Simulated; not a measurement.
# InGaAs2 (ordered alloy on zincblende lattice): maximally localised Wannier functions, part 3 of 4

Aim: build maximally localised Wannier functions for InGaAs2 (ordered alloy on zincblende lattice) from several sets of trial orbitals, and check spreads and centres, and how well the models interpolate the bands. The runs, in order: PBE, anion s p, 4×4×4; PBE, anion s p, 4×4×2; PBE, anion s p, 6×6×4; PBE, anion p, 4×4×4; PBE, all s p, disentangled, 4×4×4; PBE, cation s and anion p, disentangled, 4×4×4; r2SCAN, anion s p, 4×4×4; r2SCAN, anion p, 4×4×4; HSE06, anion s p, 4×4×4; HSE06, all s p, disentangled, 4×4×4 (level, trial orbitals, Wannier mesh).

Plane waves, PAW; no spin-orbit coupling unless a run is so named. The steps go on from the part before.

## Step 7: PBE, cation s and anion p, disentangled, 4×4×4

Contents of input.yaml:

```yaml
crystal:
  lattice:
    - [4.1559802593, 0.0, 0.0]
    - [0.0, 4.1559802593, 0.0]
    - [0.0, 0.0, 5.9135166472]
  atoms:
    - { symbol: Ga, position: [0.0, 0.0, 0.0] }
    - { symbol: As, position: [0.0, 0.5, 0.2300713556] }
    - { symbol: In, position: [0.5, 0.5, 0.5] }
    - { symbol: As, position: [0.5, 0.0, 0.7699286444] }
kpoints:
  mp_grid: { grid: [6, 6, 4] }
  band_path:
    path:
      - [[0.0, 0.0, 0.0], [-3.154456538537e-52, 0.5, -8.51816396149e-68], [0.5, 0.5, -1.377375045317e-33], [0.0, 0.0, 0.0], [-4.248124957896e-51, 4.66623199575e-84, 0.5], [-4.248124957896e-51, 0.5, 0.5], [0.5, 0.5, 0.5], [-4.248124957896e-51, 4.66623199575e-84, 0.5]]
      - [[-3.154456538537e-52, 0.5, -8.51816396149e-68], [-4.248124957896e-51, 0.5, 0.5]]
      - [[0.5, 0.5, -1.377375045317e-33], [0.5, 0.5, 0.5]]
    npoints: 10
hamiltonian:
  xc: pbe
scf:
  occupations: { method: fermi_dirac, width: 0.02 }
  n_extra_bands: 8
output:
  forces: false
  stress: false
  eigenvalues: true
  wannier:
    kmesh: [4, 4, 4]
    projections:
      - { species: Ga, l: s, shell: 4 }
      - { species: In, l: s, shell: 5 }
      - { species: As, l: p, shell: 4 }
    minimise: true
    write_hr: true
    conv_tol: 1.0e-08
    max_iter: 3000
    disentanglement: { window: [-2.17, 19.83], frozen_window: [0.83, 8.63] }
```

Run with:

```bash
$ dft run input.yaml --threads 4 --pin off --max-ram 3686MiB --backend cpu --events-out ev --progress --plain --runs-dir out
```

Log:

```text
Warning: RAYON_NUM_THREADS=4 ignored (pool sized by the plan → 4); use --threads N
scf.n_extra_bands = 8 over 28 filled bands (N_el = 56.0): the run solves 36 bands
Engine: dft, aarch64-unknown-linux-gnu
Pseudopotentials: kind: paw
Pseudopotential: Ga, paw, valence charge 13, recommended cutoff 420 eV (normal), Ga.paw
Pseudopotential: As, paw, valence charge 15, recommended cutoff 420 eV (normal), As.paw
Pseudopotential: In, paw, valence charge 13, recommended cutoff 420 eV (normal), In.paw
Functional definition: PBE
  parameter kappa = 0.804
  parameter beta = 0.06672455060314922
  exchange = pbe_x(kappa = kappa, mu = beta*pi^2/3)
  correlation = pbe_c(beta = beta)
Crystal: 4 atoms, lattice volume = 102.139 Å³
Basis set: ecut = 420 eV, 1955 PW (Γ)
Bands: 36, of which v1, the nominal top of the filled ones, is band 28 counted from 1 (27 counted from 0)
Symmetry: 8 space group operations
Space group: P-4m2 (ITA 115), of the structure as read, at distance tolerance 4.7e-5 Å
k-points: 30 of 144 (time reversal used)
Non-local potential: Ga, projectors of the file, l = 0: 2, l = 1: 2, l = 2: 3, l = 3: 1
Non-local potential: As, projectors of the file, l = 0: 2, l = 1: 2, l = 2: 3, l = 3: 1
Non-local potential: In, projectors of the file, l = 0: 2, l = 1: 2, l = 2: 2, l = 3: 2
PAW form: soft (Blöchl's): semilocal exchange-correlation on the pseudo side does not see the compensation charge
PAW one-centre angular grid: Ga, 590 points (default); XC on 64 Gauss nodes
PAW one-centre angular grid: As, 590 points (default); XC on 64 Gauss nodes
PAW one-centre angular grid: In, 590 points (default); XC on 64 Gauss nodes
Initial density: superposition of atomic densities (neutral atoms: chi_scale 0, normalization atom), corrected by the library's trained network
Initial wavefunctions: pseudopotential atomic-orbital guess
Functional: x = pbe(κ = 0.804, μ = 0.2195149727645171), c = pbe(β = 0.06672455060314922)
SCF iter   1: F=—  HF=-19094.207730 eV  |F-HF|=—  |Δ(HF+E_count)|=         —  Δρ=2.00e-3  dr2=8.34e-3  ethr=1.77e-3  ⟨swp⟩=6.4  Hψ=4265  notcnv=0
preconditioner: auto → Resta (q_TF=auto, 2.468 Å⁻¹)  ε∞=3.2  [insulator: Δε(μ)=0.585 eV  Ē_g=15.011 eV  σ=0.020 eV  W_gap=0.51  n_scr=28 (ndim 8)  ℏωp=22.0 eV  f_vac=0.097  D(μ)=0.36/eV (n_scr^D=0)  ε∞_Penn≈3.2]
SCF iter   2: F=—  HF=-19094.203897 eV  |F-HF|=—  |Δ(HF+E_count)|=   3.83e-3  Δρ=1.05e-3  dr2=1.58e-3  ethr=1.49e-5  ⟨swp⟩=2.0  Hψ=2018  notcnv=0  defer=82
SCF iter   3: F=—  HF=-19094.203678 eV  |F-HF|=—  |Δ(HF+E_count)|=   2.19e-4  Δρ=4.12e-4  dr2=2.35e-4  ethr=2.81e-6  ⟨swp⟩=2.0  Hψ=1677  notcnv=0  defer=82
SCF iter   4: F=—  HF=-19094.203643 eV  |F-HF|=—  |Δ(HF+E_count)|=   3.48e-5  Δρ=1.86e-4  dr2=5.34e-5  ethr=4.20e-7  ⟨swp⟩=2.0  Hψ=1539  notcnv=0  defer=82
SCF iter   5: F=—  HF=-19094.203670 eV  |F-HF|=—  |Δ(HF+E_count)|=   2.71e-5  Δρ=8.29e-5  dr2=1.10e-5  ethr=9.53e-8  ⟨swp⟩=2.1  Hψ=1236  notcnv=0  defer=82
SCF iter   6: F=—  HF=-19094.203685 eV  |F-HF|=—  |Δ(HF+E_count)|=   1.44e-5  Δρ=2.36e-5  dr2=6.35e-7  ethr=1.96e-8  ⟨swp⟩=2.0  Hψ=1539  notcnv=0  defer=82
SCF iter   7: F=—  HF=-19094.203685 eV  |F-HF|=—  |Δ(HF+E_count)|=   5.68e-7  Δρ=1.14e-5  dr2=1.01e-7  ethr=1.79e-10  ⟨swp⟩=7.5  Hψ=4130  notcnv=0
SCF iter   8: F=-19094.203685 eV  HF=-19094.203685 eV  |F-HF|=7.46e-9  |Δ(HF+E_count)|=   1.60e-7  Δρ=2.27e-6  dr2=5.09e-9  ethr=1.79e-10  ⟨swp⟩=4.0  Hψ=3231  notcnv=0
SCF 1 converged in 8 iterations: F = -19094.203685 eV  dr2 = 5.09e-9
NSCF: frozen V_eff on 93 k-points
NSCF: frozen V_eff on 21 k-points
the Wannier pass solved 21 of the 64 points of its mesh, and has the states at the others by symmetry: states obtained by the crystal's operations at points that were solved too leave a residual of 2.24e-13 eV (read by the count's bands and the next), within 8.33e-6 eV
NSCF: frozen V_eff on 21 k-points
the Wannier pass solved 21 of the 64 points of its mesh, and has the states at the others by symmetry: states obtained by the crystal's operations at points that were solved too leave a residual of 4.89e-13 eV (read by the count's bands and the next), within 8.33e-6 eV
NSCF: frozen V_eff on 21 k-points
the Wannier pass solved 21 of the 64 points of its mesh, and has the states at the others by symmetry: states obtained by the crystal's operations at points that were solved too leave a residual of 3.23e-13 eV (read by the count's bands and the next), within 8.33e-6 eV
SCF converged after 8 iterations
Free energy (F): -19094.203685 eV
Harris-Foulkes:  -19094.203685 eV  (|F-HF|=7.46e-9)
Internal energy: -19094.203260 eV  (E = F + TS)
E sigma→0 (E₀):  -19094.203473 eV
Entropy (-TS):   -0.000425 eV (-0.106 meV/atom)
Fermi energy:    7.829674 eV
--- Per-component energies (eV) ---
  E_band       = -634.858856
  E_kinetic    = 565.617577
  E_local      = -7281.030663  (includes V_loc(G=0)·N_el)
  E_nonlocal   = -549.046167
  E_hartree    = 3598.712898
  E_xc         = -442.659057
  E_vxc        = -315.642244  (∫ρ·V_xc dr)
  E_paw        = -9815.147135  (= ΣΔE_a)
  E_vpaw       = -252.179897  (= ΣTr[D̂ρ^β])
  E_aug_tail   = -0.000074  (compensation charges beyond the density's cutoff)
  E_ewald      = -5170.650638
  E_smearing   = -0.000425  (= −TS)
  E_closure    = 0.000000  (closes the sum)
  Σ components = -19094.203685   (vs F -19094.203685, Δ=0.00e0)
--- Band table (eV; the first three rows and the last of 30) ---
  k-point 0: bands = ["-27.2542", "-27.2542", "-27.2518", "-27.2516", "-27.2455", "-27.2455", "-27.2393", "-27.2392", "-27.2389", "-27.2382", "-7.0556", "-6.9873", "-6.9873", "-6.9549", "-6.9207", "-6.6496", "-6.5152", "-6.5152", "-6.4523", "-6.4328", "-4.3809", "-2.2061", "1.5497", "5.3135", "5.3135", "7.6609", "7.6875", "7.8287", "7.8287", "9.4068", "9.6865", "11.6344", "11.6344", "11.6585", "15.2161", "17.1288"]
  k-point 1: bands = ["-27.2542", "-27.2542", "-27.2518", "-27.2516", "-27.2455", "-27.2455", "-27.2393", "-27.2391", "-27.2389", "-27.2383", "-7.0525", "-6.9865", "-6.9865", "-6.9545", "-6.9206", "-6.6614", "-6.5167", "-6.5167", "-6.4505", "-6.4329", "-4.1675", "-2.6863", "2.2942", "5.5337", "5.5337", "5.7295", "7.2835", "7.2835", "9.3850", "9.4308", "10.2939", "11.0804", "12.4570", "12.4570", "15.3117", "16.0680"]
  k-point 2: bands = ["-27.2542", "-27.2542", "-27.2518", "-27.2517", "-27.2455", "-27.2455", "-27.2394", "-27.2391", "-27.2388", "-27.2384", "-7.0493", "-6.9858", "-6.9858", "-6.9541", "-6.9206", "-6.6728", "-6.5181", "-6.5181", "-6.4488", "-6.4330", "-3.7139", "-3.3528", "3.8405", "3.9111", "5.9434", "5.9434", "6.6189", "6.6189", "9.7216", "9.8424", "10.6644", "11.1235", "13.9494", "13.9494", "14.2200", "14.3928"]
  k-point 29: bands = ["-27.2550", "-27.2540", "-27.2507", "-27.2507", "-27.2460", "-27.2454", "-27.2389", "-27.2389", "-27.2385", "-27.2385", "-7.0414", "-7.0414", "-6.9602", "-6.9406", "-6.9364", "-6.6164", "-6.6164", "-6.4748", "-6.4712", "-6.4205", "-2.1530", "-2.1530", "1.1626", "2.2967", "4.5890", "4.6888", "4.7821", "4.7821", "12.0495", "12.1102", "12.2627", "12.2627", "12.8595", "12.8595", "13.7209", "13.9038"]
Wannier search: line search 1 of at most 3000: gauge-dependent spread (as the search counts it) 1.4354276 Å², largest recent change 2.3e-1 Å² and fall left 3.3e-4 Å² against conv_tol 1.0e-8 Å², 0 stops escaped
```

Run time: 17 s. Hardware: 4 threads of Arm Neoverse V1, shared host; peak memory 0.49 GiB.

The windows are typed on the program's own energy scale, on which the last band filled by count tops at 7.83 eV.

The head of wannier.spreads.toml:

```toml
omega_i_ang2 = 22.147449403520056
omega_d_ang2 = 0.08199588214892016
omega_od_ang2 = 1.3200589713181323
omega_total_ang2 = 23.54950425698711
least_projectability = 0.291572844407392
b_vectors_match_mmn = true
n_iter = 20
converged = true
rejected_fitted_steps = 0
dis_converged = true
dis_n_iter = 126
dis_n_moved = 0
dis_level_miss = 0.011506608972299685
```

The functions (centres in Å, on-site energies from the highest level of the last filled band):

| n | x | y | z | spread (Å²) | on-site (eV) | nearest atoms | distance (Å) |
| --- | --- | --- | --- | --- | --- | --- | --- |
| 1 | 0.000 | 0.000 | 0.000 | 2.857 | -0.752 | Ga1 | 0.00 |
| 2 | 2.078 | 2.078 | 2.957 | 2.904 | -0.213 | In3 | 0.00 |
| 3 | -0.161 | 2.078 | 1.457 | 2.981 | -1.887 | As2 | 0.19 |
| 4 | 0.161 | 2.078 | 1.457 | 2.981 | -1.887 | As2 | 0.19 |
| 5 | 0.000 | 2.078 | 1.211 | 2.931 | -2.101 | As2 | 0.15 |
| 6 | 2.078 | 0.161 | 4.457 | 2.981 | -1.887 | As4 | 0.19 |
| 7 | 2.078 | 0.000 | 4.702 | 2.931 | -2.101 | As4 | 0.15 |
| 8 | 2.078 | -0.161 | 4.457 | 2.981 | -1.887 | As4 | 0.19 |

The largest hoppings ⟨m, 0|H|n, R⟩, one of each Hermitian pair (signs follow the phases of the functions):

| m | n | R | distance (Å) | t (eV) |
| --- | --- | --- | --- | --- |
| 2 | 4 | 0 0 0 | 2.43 | -1.965 |
| 2 | 6 | 0 0 0 | 2.43 | 1.965 |
| 2 | 8 | 0 1 0 | 2.43 | 1.965 |
| 2 | 3 | 1 0 0 | 2.43 | -1.965 |
| 5 | 1 | 0 1 0 | 2.41 | -1.751 |
| 7 | 1 | 1 0 1 | 2.41 | -1.751 |
| 7 | 1 | 0 0 1 | 2.41 | 1.751 |
| 1 | 5 | 0 0 0 | 2.41 | 1.751 |

Interpolated bands at the corners of the path, eV from the highest level of the last filled band:

| point | e1 | e2 | e3 | e4 | e5 | e6 | e7 | e8 |
| --- | --- | --- | --- | --- | --- | --- | --- | --- |
| Γ | -6.28 | -2.52 | -2.52 | -0.17 | -0.14 | 0.00 | 0.00 | 2.91 |
| X | -5.57 | -4.99 | -3.19 | -2.92 | -1.45 | -0.84 | 2.82 | 3.69 |
| M | -6.75 | -5.79 | -2.63 | -2.47 | -2.47 | -2.29 | 2.14 | 3.15 |
| Γ | -6.28 | -2.52 | -2.52 | -0.17 | -0.14 | 0.00 | 0.00 | 2.91 |
| Z | -3.99 | -3.92 | -1.89 | -1.89 | -1.21 | -1.21 | 2.47 | 3.65 |
| R | -6.31 | -5.95 | -1.41 | -1.10 | -1.07 | -0.75 | 0.60 | 1.24 |
| A | -6.67 | -5.53 | -3.24 | -3.14 | -3.05 | -3.05 | 4.28 | 4.57 |
| Z | -3.99 | -3.92 | -1.89 | -1.89 | -1.21 | -1.21 | 2.47 | 3.65 |
| X | -5.57 | -4.99 | -3.19 | -2.92 | -1.45 | -0.84 | 2.82 | 3.69 |
| R | -6.31 | -5.95 | -1.41 | -1.10 | -1.07 | -0.75 | 0.60 | 1.24 |
| M | -6.75 | -5.79 | -2.63 | -2.47 | -2.47 | -2.29 | 2.14 | 3.15 |
| A | -6.67 | -5.53 | -3.24 | -3.14 | -3.05 | -3.05 | 4.28 | 4.57 |

Along the path each interpolated band stays within 0.02, 0.05, 0.09, 0.06, 0.08, 0.09, 0.75, 1.17 eV of the nearest computed level, from the lowest band up; bands outside the frozen window needn't match, and between the mesh's points a coarse mesh lets the others stray too.

Misses of an eV or more mean that the model does not follow those bands.

The least projectability is 0.29: some state is hardly reached by the trial orbitals.

## Step 8: r2SCAN, anion s p, 4×4×4

input.yaml, as its differences from that of step 7:

```diff
@@ -19,6 +19,6 @@
 hamiltonian:
-  xc: pbe
+  xc: r2scan
 scf:
   occupations: { method: fermi_dirac, width: 0.02 }
-  n_extra_bands: 8
+  n_extra_bands: 6
 output:
@@ -29,6 +29,3 @@
     kmesh: [4, 4, 4]
-    projections:
-      - { species: Ga, l: s, shell: 4 }
-      - { species: In, l: s, shell: 5 }
-      - { species: As, l: p, shell: 4 }
+    projections: [{ species: As, l: s, shell: 4 }, { species: As, l: p, shell: 4 }]
     minimise: true
@@ -37,2 +34 @@
     max_iter: 3000
-    disentanglement: { window: [-2.17, 19.83], frozen_window: [0.83, 8.63] }
```

Run with:

```bash
$ dft run input.yaml --threads 4 --pin off --max-ram 3686MiB --backend cpu --events-out ev --progress --plain --runs-dir out
```

Log, shortened:

```text
Warning: RAYON_NUM_THREADS=4 ignored (pool sized by the plan → 4); use --threads N
scf.n_extra_bands = 6 over 28 filled bands (N_el = 56.0): the run solves 34 bands
[...]
[... 1 set-up line as earlier in the session ...]
Pseudopotential: Ga, paw, valence charge 13, recommended cutoff 500 eV (meta_gga), Ga.paw
Pseudopotential: As, paw, valence charge 15, recommended cutoff 500 eV (meta_gga), As.paw
Pseudopotential: In, paw, valence charge 13, recommended cutoff 500 eV (meta_gga), In.paw
[...]
SCF converged after 7 iterations
Free energy (F): -19132.827285 eV
[...]
E sigma→0 (E₀):  -19132.827283 eV
Entropy (-TS):   -0.000004 eV (-0.001 meV/atom)
Fermi energy:    7.750750 eV
[...]
--- Band table (eV; the first three rows and the last of 30) ---
[...]
Wannier search: line search 1 of at most 3000: gauge-dependent spread (as the search counts it) 6.8487198 Å², largest recent change 8.2e-1 Å² and fall left 4.2e-3 Å² against conv_tol 1.0e-8 Å², 0 stops escaped
```

It took 17 s on 4 threads of Arm Neoverse V1, shared host; peak memory 0.66 GiB.

wannier.win names the bands that the functions span: 21-28 (counted from 1; 28 are filled).

The head of wannier.spreads.toml:

```toml
omega_i_ang2 = 16.381352657195833
omega_d_ang2 = 0.01256249208426851
omega_od_ang2 = 1.3091637337172721
omega_total_ang2 = 17.703078882997374
least_projectability = 0.6883356028600612
b_vectors_match_mmn = true
n_iter = 26
converged = true
rejected_fitted_steps = 1
```

The functions (centres in Å, on-site energies from the top of the filled bands):

| n | x | y | z | spread (Å²) | on-site (eV) | nearest atoms | distance (Å) |
| --- | --- | --- | --- | --- | --- | --- | --- |
| 1 | 0.000 | 2.857 | 0.849 | 2.159 | -5.368 | As2 | 0.93 |
| 2 | 1.299 | 0.000 | 5.065 | 2.159 | -5.368 | As4 | 0.93 |
| 3 | -0.764 | 2.078 | 1.934 | 2.267 | -4.935 | As2 | 0.96 |
| 4 | 0.764 | 2.078 | 1.934 | 2.267 | -4.935 | As2 | 0.96 |
| 5 | 0.000 | 1.299 | 0.849 | 2.159 | -5.368 | As2 | 0.93 |
| 6 | 2.078 | 0.764 | 3.979 | 2.267 | -4.935 | As4 | 0.96 |
| 7 | 2.857 | 0.000 | 5.065 | 2.159 | -5.368 | As4 | 0.93 |
| 8 | 2.078 | -0.764 | 3.979 | 2.267 | -4.935 | As4 | 0.96 |

Along the path each interpolated band stays within 0.03, 0.02, 0.09, 0.22, 0.16, 0.45, 0.07, 0.08 eV of the nearest computed level, from the lowest band up.

## Step 9: r2SCAN, anion p, 4×4×4

input.yaml, as its differences from that of step 8:

```diff
@@ -29,3 +29,3 @@
     kmesh: [4, 4, 4]
-    projections: [{ species: As, l: s, shell: 4 }, { species: As, l: p, shell: 4 }]
+    projections: [{ species: As, l: p, shell: 4 }]
     minimise: true
```

Run with:

```bash
$ dft run input.yaml --threads 4 --pin off --max-ram 3686MiB --backend cpu --events-out ev --progress --plain --runs-dir out
```

Log, shortened:

```text
Warning: RAYON_NUM_THREADS=4 ignored (pool sized by the plan → 4); use --threads N
scf.n_extra_bands = 6 over 28 filled bands (N_el = 56.0): the run solves 34 bands
[...]
[... 4 set-up lines as earlier in the session ...]
[...]
SCF converged after 7 iterations
Free energy (F): -19132.827285 eV
[...]
E sigma→0 (E₀):  -19132.827283 eV
Entropy (-TS):   -0.000004 eV (-0.001 meV/atom)
Fermi energy:    7.750750 eV
[...]
--- Band table (eV; the first three rows and the last of 30) ---
[...]
Wannier search: line search 1 of at most 3000: gauge-dependent spread (as the search counts it) 1.3732184 Å², largest recent change 2.9e-1 Å² and fall left 4.8e-4 Å² against conv_tol 1.0e-8 Å², 0 stops escaped
```

Wall time 17 s (4 threads of Arm Neoverse V1, shared host); peak memory 0.66 GiB.

wannier.win names the bands that the functions span: 23-28 (counted from 1; 28 are filled).

The head of wannier.spreads.toml:

```toml
omega_i_ang2 = 19.17297171990694
omega_d_ang2 = 0.025937347148136378
omega_od_ang2 = 1.022879724354313
omega_total_ang2 = 20.221788791409388
least_projectability = 0.542791782484402
b_vectors_match_mmn = true
n_iter = 24
converged = true
rejected_fitted_steps = 0
```

The functions (centres in Å, on-site energies from the top of the filled bands):

| n | x | y | z | spread (Å²) | on-site (eV) | nearest atoms | distance (Å) |
| --- | --- | --- | --- | --- | --- | --- | --- |
| 1 | 0.385 | 2.078 | 1.602 | 3.427 | -3.043 | As2 | 0.45 |
| 2 | -0.385 | 2.078 | 1.602 | 3.427 | -3.043 | As2 | 0.45 |
| 3 | 0.000 | 2.078 | 0.980 | 3.256 | -3.455 | As2 | 0.38 |
| 4 | 2.078 | -0.385 | 4.311 | 3.427 | -3.043 | As4 | 0.45 |
| 5 | 2.078 | 0.000 | 4.933 | 3.256 | -3.455 | As4 | 0.38 |
| 6 | 2.078 | 0.385 | 4.311 | 3.427 | -3.043 | As4 | 0.45 |

Along the path each interpolated band stays within 0.10, 0.15, 0.12, 0.44, 0.12, 0.06 eV of the nearest computed level, from the lowest band up.

## Step 10: HSE06, anion s p, 4×4×4

Contents of input.yaml:

```yaml
crystal:
  lattice:
    - [4.1559802593, 0.0, 0.0]
    - [0.0, 4.1559802593, 0.0]
    - [0.0, 0.0, 5.9135166472]
  atoms:
    - { symbol: Ga, position: [0.0, 0.0, 0.0] }
    - { symbol: As, position: [0.0, 0.5, 0.2300713556] }
    - { symbol: In, position: [0.5, 0.5, 0.5] }
    - { symbol: As, position: [0.5, 0.0, 0.7699286444] }
kpoints:
  mp_grid: { grid: [4, 4, 4] }
  band_path:
    path:
      - [0.0, 0.0, 0.0]
      - [0.0, 0.5, 0.0]
      - [0.5, 0.5, 0.0]
      - [0.0, 0.0, 0.5]
      - [0.0, 0.5, 0.5]
      - [0.5, 0.5, 0.5]
    npoints: 1
hamiltonian:
  xc: hse06
scf:
  occupations: { method: fermi_dirac, width: 0.02 }
  n_extra_bands: 6
output:
  forces: false
  stress: false
  eigenvalues: true
  wannier:
    kmesh: [4, 4, 4]
    projections: [{ species: As, l: s, shell: 4 }, { species: As, l: p, shell: 4 }]
    minimise: true
    write_hr: true
    conv_tol: 1.0e-08
    max_iter: 3000
```

Run with:

```bash
$ dft run input.yaml --threads 4 --pin off --max-ram 3686MiB --backend cpu --events-out ev --progress --plain --runs-dir out
```

Log, shortened:

```text
Warning: RAYON_NUM_THREADS=4 ignored (pool sized by the plan → 4); use --threads N
scf.n_extra_bands = 6 over 28 filled bands (N_el = 56.0): the run solves 34 bands
[...]
[... 4 set-up lines as earlier in the session ...]
[...]
Free energy (F): -19101.089829 eV
Frozen-core exchange: fock
[...]
E sigma→0 (E₀):  -19101.089829 eV
Fermi energy:    7.770544 eV
[...]
--- Band table (eV; the first three rows and the last of 18) ---
[...]
Wannier search: line search 1 of at most 3000: gauge-dependent spread (as the search counts it) 6.8419145 Å², largest recent change 8.0e-1 Å² and fall left 3.9e-3 Å² against conv_tol 1.0e-8 Å², 0 stops escaped
```

Wall time 3.4 min (4 threads of Arm Neoverse V1, shared host); peak memory 2.5 GiB.

wannier.win names the bands that the functions span: 21-28 (counted from 1; 28 are filled).

The head of wannier.spreads.toml:

```toml
omega_i_ang2 = 15.885605447382005
omega_d_ang2 = 0.009919627217356616
omega_od_ang2 = 1.265179034204156
omega_total_ang2 = 17.160704108803518
least_projectability = 0.707965458557622
b_vectors_match_mmn = true
n_iter = 25
converged = true
rejected_fitted_steps = 1
```

The functions (centres in Å, on-site energies from the top of the filled bands):

| n | x | y | z | spread (Å²) | on-site (eV) | nearest atoms | distance (Å) |
| --- | --- | --- | --- | --- | --- | --- | --- |
| 1 | 0.000 | 2.856 | 0.849 | 2.089 | -5.664 | As2 | 0.93 |
| 2 | 1.300 | 0.000 | 5.065 | 2.089 | -5.664 | As4 | 0.93 |
| 3 | -0.766 | 2.078 | 1.936 | 2.201 | -5.213 | As2 | 0.96 |
| 4 | 0.766 | 2.078 | 1.936 | 2.201 | -5.213 | As2 | 0.96 |
| 5 | 0.000 | 1.300 | 0.849 | 2.089 | -5.664 | As2 | 0.93 |
| 6 | 2.078 | 0.766 | 3.978 | 2.201 | -5.213 | As4 | 0.96 |
| 7 | 2.856 | 0.000 | 5.065 | 2.089 | -5.664 | As4 | 0.93 |
| 8 | 2.078 | -0.766 | 3.978 | 2.201 | -5.213 | As4 | 0.96 |

[end of part 3 of 4]
